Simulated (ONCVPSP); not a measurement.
**Chlorine: generating and testing an ONCV potential**

Aim: build the potential from the settings below, then test how well it stands in for the atom: other configurations, scattering, ghost states and the plane-wave cutoff that it needs.

Method: ONCVPSP 4.0.1.1 (patched build), PBEsol, scalar-relativistic.

### 1 Starting point

Typed settings, in words:

| Item | Value |
| --- | --- |
| element | chlorine (Cl, Z = 17) |
| type | optimised norm-conserving Vanderbilt (ONCV) |
| frozen core | [Ne] |
| valence charge | 7 |
| reference configuration | 3s1 3p6 |
| partial waves | 3s: rc 1.40 bohr, ncon 4, nbas 9, qcut 5.2 1/bohr, 1 projector; 3p: rc 1.20 bohr, ncon 3, nbas 6, qcut 7 1/bohr, 2 projectors, debl 2.7 Ha; d scattering state at 0.16 Ha: rc 1.25 bohr, ncon 3, nbas 6, qcut 7.1 1/bohr, 1 projector |
| local potential | polynomial inside 0.75 bohr (lpopt 3, dvloc0 6 Ha) |
| core correction | not asked for |

The outer shells as boxes (Hund's rule for the drawing; the calculation is spin-unpolarised):

```
[Ne] core
3s [↑ ]
3p [↑↓][↑↓][↑↓]
```

An earlier all-electron run gives the scale for the radii.

All-electron outer shells of the reference configuration (PBEsol, scalar-relativistic, ld1.x):

```tsv
shell	level (eV)	outermost node (bohr)	outermost maximum (bohr)
2s	-253.55	0.12	0.36
2p	-192.76	–	0.30
3s	-21.27	0.55	1.27
3p	-9.10	0.53	1.43
```

### 2 Generating the potential

Input file Cl.dat:

```
# ATOM AND REFERENCE CONFIGURATION
# atsym  z   nc   nv     iexc    psfile
  Cl 17.00    3    2  -116133      upf
#
#   n    l    f
    1    0    2.00
    2    0    2.00
    2    1    6.00
    3    0    1.00
    3    1    6.00
#
# PSEUDOPOTENTIAL AND OPTIMIZATION
# lmax
    2
#
#   l,   rc,      ep,       ncon, nbas, qcut
    0    1.40    0.00    4    9    5.20
    1    1.20    0.00    3    6    7.00
    2    1.25    0.16    3    6    7.10
#
# LOCAL POTENTIAL
# lloc, lpopt,  rc(5),   dvloc0
    4    3    0.75    6.00
#
# VANDERBILT-KLEINMAN-BYLANDER PROJECTORs
# l, nproj, debl
    0    1    2.90
    1    2    2.70
    2    1    2.10
#
# MODEL CORE CHARGE
# icmod, fcfact, rcfact
    0    0.00    0.00
#
# LOG DERIVATIVE ANALYSIS
# epsh1, epsh2, depsh
   -2.00    5.00    0.02
#
# OUTPUT GRID
# rlmax, drl
    6.00    0.01
#
# TEST CONFIGURATIONS
# ncnf
    4
# nvcnf
#   n    l    f
    2
    3    0    2.00
    3    1    5.00
#
    2
    3    0    2.00
    3    1    4.00
#
    2
    3    0    2.00
    3    1    3.00
#
    2
    3    0    2.00
    3    1    1.00
#
```

Launch:

```bash
$ oncvpsp.x < Cl.dat > Cl.out
```

Output in Cl.out (without the consistency checks and plot data):

```text
ONCVPSP  (Optimized Norm-Conservinng Vanderbilt PSeudopotential)
scalar-relativistic version 4.0.1.1, modified

#   n    l    f        energy (Ha)
    1    0    2.00    -1.0099392E+02
    2    0    2.00    -9.3176707E+00
    2    1    6.00    -7.0836630E+00
    3    0    1.00    -7.8183117E-01
    3    1    6.00    -3.3460101E-01

Reference configufation results
  iterations    23
  all-electron total energy (Ha)   -4.60295637D+02

Begin loop to  construct optimized pseudo wave functions
and semi-local pseudopoentials for all angular momenta

Calculating optimized projector #   1

 for l=   0

    Fraction of norm inside rc  0.465643
    Optimizing pswf for qcut=   5.19 a_B^-1,  ecut=  13.47 Ha
    Residual kinetic energy error=  1.57D-03 Ha

    Energy error per electron        Cutoff
         Ha          eV             Ha
         0.01000     0.27211       10.02
         0.00100     0.02721       14.96
         0.00010     0.00272      101.35
         0.00001     0.00027      123.80

   Wellstate for l =  1  n =  5
     eigenvalue =   2.3654
     asymptotic potential =   2.8654
     half-point radius =  3.4601

Calculating optimized projector #   1

 for l=   1

    Fraction of norm inside rc  0.212582
    Optimizing pswf for qcut=   7.00 a_B^-1,  ecut=  24.53 Ha
    Residual kinetic energy error=  1.38D-05 Ha

    Energy error per electron        Cutoff
         Ha          eV             Ha
         0.01000     0.27211        5.36
         0.00100     0.02721       12.92
         0.00010     0.00272       19.74
         0.00001     0.00027       31.73

Calculating optimized projector #   2

 for l=   1

    Fraction of norm inside rc  0.083283
    Optimizing pswf for qcut=   7.00 a_B^-1,  ecut=  24.53 Ha
    Residual kinetic energy error=  1.36D-03 Ha

    Energy error per electron        Cutoff
         Ha          eV             Ha
         0.01000     0.27211        7.03
         0.00100     0.02721       32.86
         0.00010     0.00272      110.92

   Wellstate for l =  2  n =  3
     eigenvalue =   0.1600
     asymptotic potential =   0.6600
     half-point radius =  9.2737

Calculating optimized projector #   1

 for l=   2

    Fraction of norm inside rc  0.039762
    Optimizing pswf for qcut=   7.08 a_B^-1,  ecut=  25.09 Ha
    Residual kinetic energy error=  3.44D-04 Ha

    Energy error per electron        Cutoff
         Ha          eV             Ha
         0.01000     0.27211       12.67
         0.00100     0.02721       21.13
         0.00010     0.00272       46.30
         0.00001     0.00027       92.99

Construct Vanderbilt / Kleinmman-Bylander projectors

B matrix Hermiticity error, ll=   1
   1   2   -1.4224E-04

  Orthonormal projector coefficients  6.8817E+00  2.2476E+00

Pseudoatom total energy  -14.454122

Diagnostic tests using Vanderbilt-Kleinman-Bylander pseudopotentials
  1 or more projectors used as specified by nproj input data

   l    rcore       rmatch      e in        delta e   norm test  slope test

   0   1.4043791   1.4470191  -0.7818312  -0.0000083   0.9999987   1.0000250

   1   1.2020897   1.2385877  -0.3346010  -0.0000136   0.9999987   1.0001234
   1   1.2020897   1.2385877   2.3653990   0.0004075   1.0002019   1.0002019

   2   1.2534953   1.2915542   0.1600000  -0.0002867   1.0000117   1.0000117

 Testing for bound ghosts
   n   l    E NL Schr. Eq   E Basis Diag.   E Cutoff

   1   0       -0.781839       -0.777985    132.37

   2   1       -0.334615       -0.288557    105.40

 Testing for highly-localized positive-energy ghosts
       l    <radius>/rc     E Basis Diag.   E Cutoff

Test configuration 0

   n   l     f        eae           eps        diff
   1   0  2.0000 -100.99391921
   2   0  2.0000   -9.31767071
   2   1  6.0000   -7.08366298
   3   0  1.0000   -0.78183117   -0.78183950   -8.33D-06
   3   1  6.0000   -0.33460101   -0.33461459   -1.36D-05

    Total energies and differences
      AE_ref= -4.60295637D+02  AE_tst= -4.60295637D+02  dif=  0.00D+00
      PS_ref= -1.44541223D+01  PS_tst= -1.44541223D+01  dif= -3.55D-15
      PSP excitation error=  3.55D-15

Test configuration 1

   n   l     f        eae           eps        diff
   1   0  2.0000 -100.94387123
   2   0  2.0000   -9.26784896
   2   1  6.0000   -7.03455371
   3   0  2.0000   -0.75771173   -0.75768731    2.44D-05
   3   1  5.0000   -0.31463270   -0.31466840   -3.57D-05

    Total energies and differences
      AE_ref= -4.60295637D+02  AE_tst= -4.60740811D+02  dif= -4.45D-01
      PS_ref= -1.44541223D+01  PS_tst= -1.48992686D+01  dif= -4.45D-01
      PSP excitation error= -2.84D-05

Test configuration 2

   n   l     f        eae           eps        diff
   1   0  2.0000 -101.42459736
   2   0  2.0000   -9.73857525
   2   1  6.0000   -7.50641650
   3   0  2.0000   -1.17629622   -1.17592854    3.68D-04
   3   1  4.0000   -0.71222314   -0.71191809    3.05D-04

    Total energies and differences
      AE_ref= -4.60295637D+02  AE_tst= -4.60232365D+02  dif=  6.33D-02
      PS_ref= -1.44541223D+01  PS_tst= -1.43908655D+01  dif=  6.33D-02
      PSP excitation error=  1.43D-05

Test configuration 3

   n   l     f        eae           eps        diff
   1   0  2.0000 -101.99702832
   2   0  2.0000  -10.29145545
   2   1  6.0000   -8.06143662
   3   0  2.0000   -1.64725619   -1.64585908    1.40D-03
   3   1  3.0000   -1.16248711   -1.16096104    1.53D-03

    Total energies and differences
      AE_ref= -4.60295637D+02  AE_tst= -4.59299011D+02  dif=  9.97D-01
      PS_ref= -1.44541223D+01  PS_tst= -1.34582539D+01  dif=  9.96D-01
      PSP excitation error=  7.57D-04

Test configuration 4

   n   l     f        eae           eps        diff
   1   0  2.0000 -103.38695659
   2   0  2.0000  -11.60800433
   2   1  6.0000   -9.38583418
   3   0  2.0000   -2.70810526   -2.70055003    7.56D-03
   3   1  1.0000   -2.18594635   -2.17594269    1.00D-02

    Total energies and differences
      AE_ref= -4.60295637D+02  AE_tst= -4.55975062D+02  dif=  4.32D+00
      PS_ref= -1.44541223D+01  PS_tst= -1.01437735D+01  dif=  4.31D+00
      PSP excitation error=  1.02D-02
```

It took 3.1 s on 1 thread of Neoverse-N1, shared host.

Partial waves on a coarse radial grid (AE all-electron, PS pseudo):

```tsv
r (bohr)	3p AE	3p PS
0.070	-0.1232	0.0048
0.140	-0.2795	0.0190
0.210	-0.3585	0.0424
0.280	-0.3554	0.0746
0.350	-0.2917	0.1149
0.420	-0.1904	0.1627
0.490	-0.0702	0.2169
0.560	0.0558	0.2762
0.630	0.1786	0.3388
0.700	0.2928	0.4030
0.770	0.3955	0.4666
0.840	0.4853	0.5277
0.910	0.5619	0.5845
0.980	0.6255	0.6356
1.050	0.6767	0.6800
1.120	0.7162	0.7168
1.190	0.7454	0.7454
1.260	0.7652	0.7652
1.330	0.7770	0.7770
1.400	0.7817	0.7817
1.470	0.7805	0.7805
1.540	0.7744	0.7744
1.610	0.7641	0.7641
1.680	0.7504	0.7504
1.750	0.7340	0.7340
1.820	0.7154	0.7154
```

### 3 Transferability, from the output's test configurations

Energies count from the reference configuration 3s1 3p6; the error is all-electron less pseudo.

```tsv
valence configuration	charge	ΔE all-electron (eV)	error AE − PS (meV)
3s2 3p5	0	-12.114	-0.8
3s2 3p4	+1	1.722	+0.4
3s2 3p3	+2	27.120	+21
3s2 3p1	+4	117.568	+278
```

### 4 Logarithmic derivatives

Taken from the files of the generation run. The phase is arctan(r·R′/R) of the radial function R, unwrapped, with energies in Ha. A pole is an energy at which the radial function vanishes at the test radius. The pseudo phase is shifted by a multiple of π to meet the all-electron one at the reference energy. Levels narrower than the energy grid can be missing from the poles. The last column is the largest difference on the grid between −0.5 and +0.5 Ha.

| channel | radius (bohr) | reference (Ha) | poles AE | poles PS | window around the reference with phases within 0.05 rad (Ha) | largest difference near zero (rad) |
| --- | --- | --- | --- | --- | --- | --- |
| s | 1.42 | -0.78 | 2.17 | 1.50, 4.61 | below 1.3 | 0.012 |
| p | 1.22 | -0.33 | 4.96 | 4.88 | the whole range | 0.000 |
| d | 1.27 | 0.16 | 3.87 | 4.14 | the whole range | 0.001 |

Phases (rad) along the scan:

```tsv
E (Ha)	s AE	s PS	d AE	d PS
-1.98	0.245	0.222	0.969	0.971
-1.62	-0.166	-0.181	0.888	0.890
-1.26	-0.573	-0.578	0.778	0.780
-0.90	-0.878	-0.878	0.624	0.626
-0.54	-1.081	-1.082	0.406	0.407
-0.18	-1.217	-1.221	0.107	0.107
0.18	-1.313	-1.322	-0.250	-0.250
0.54	-1.384	-1.400	-0.591	-0.590
0.90	-1.439	-1.466	-0.858	-0.856
1.26	-1.483	-1.527	-1.050	-1.046
1.62	-1.521	-1.595	-1.187	-1.181
1.98	-1.554	-1.693	-1.288	-1.279
2.34	-1.584	-1.939	-1.365	-1.354
2.70	-1.613	-3.568	-1.426	-1.413
3.06	-1.640	-4.403	-1.477	-1.462
3.42	-1.668	-4.556	-1.522	-1.503
3.78	-1.698	-4.625	-1.562	-1.539
4.14	-1.730	-4.669	-1.599	-1.571
4.50	-1.766	-4.703	-1.635	-1.601
4.86	-1.809	-4.731	-1.672	-1.630
```

### 5 Convergence and ghost test

From the same output: the cutoffs (Ha) at which the residual kinetic energy of the hardest occupied pseudo-wave falls to 1 and 0.1 mHa per electron are 15 Ha and 101 Ha.

The program's own ghost test: no bound ghost flagged; no localised positive-energy state flagged.

Cutoff (Ha) at which the first wave of each channel reaches a given error (Ha per electron):

```tsv
error	s	p	d
1.0e-02	10.0	5.4	12.7
3.2e-03	12.1	6.9	17.2
1.0e-03	15.0	12.9	21.1
3.2e-04	43.3	16.8	25.7
1.0e-04	101.4	19.7	46.3
3.2e-05	115.3	22.4	78.8
1.0e-05	123.8	31.7	93.0
```

### 6 What came out

| quantity | value |
| --- | --- |
| cutoffs for 1 and 0.1 mHa per electron, occupied waves | 15 Ha and 101 Ha |
| bound ghosts | none found |
| GHOST(+) flags | none at low energy |
| largest test error (AE − PS) | +278 meV, for 3s2 3p1 |
| largest phase difference near zero energy, channels read | 0.012 rad |

**Reading.** The worst unpolarised test, 3s2 3p1, is off by 278 meV on 117.6 eV; by total energies transferability rates as fair for so large an energy. That test lies far up in energy; among those under 40 eV, nearer to bonding, the largest error is 21 meV. It counts as soft on the atom at that tolerance, with 15 Ha needed at the looser tolerance. The tighter tolerance needs 101 Ha, and converged work needs a cutoff nearer that. At the looser tolerance the 3s wave is the slowest; 3p needs 13 Ha. That counts occupied waves only; other projectors can need more. The program's ghost test flags no bound state. Near zero energy the phases of the channels with partial waves agree within 0.012 rad. All of this concerns the isolated atom, not yet a solid.
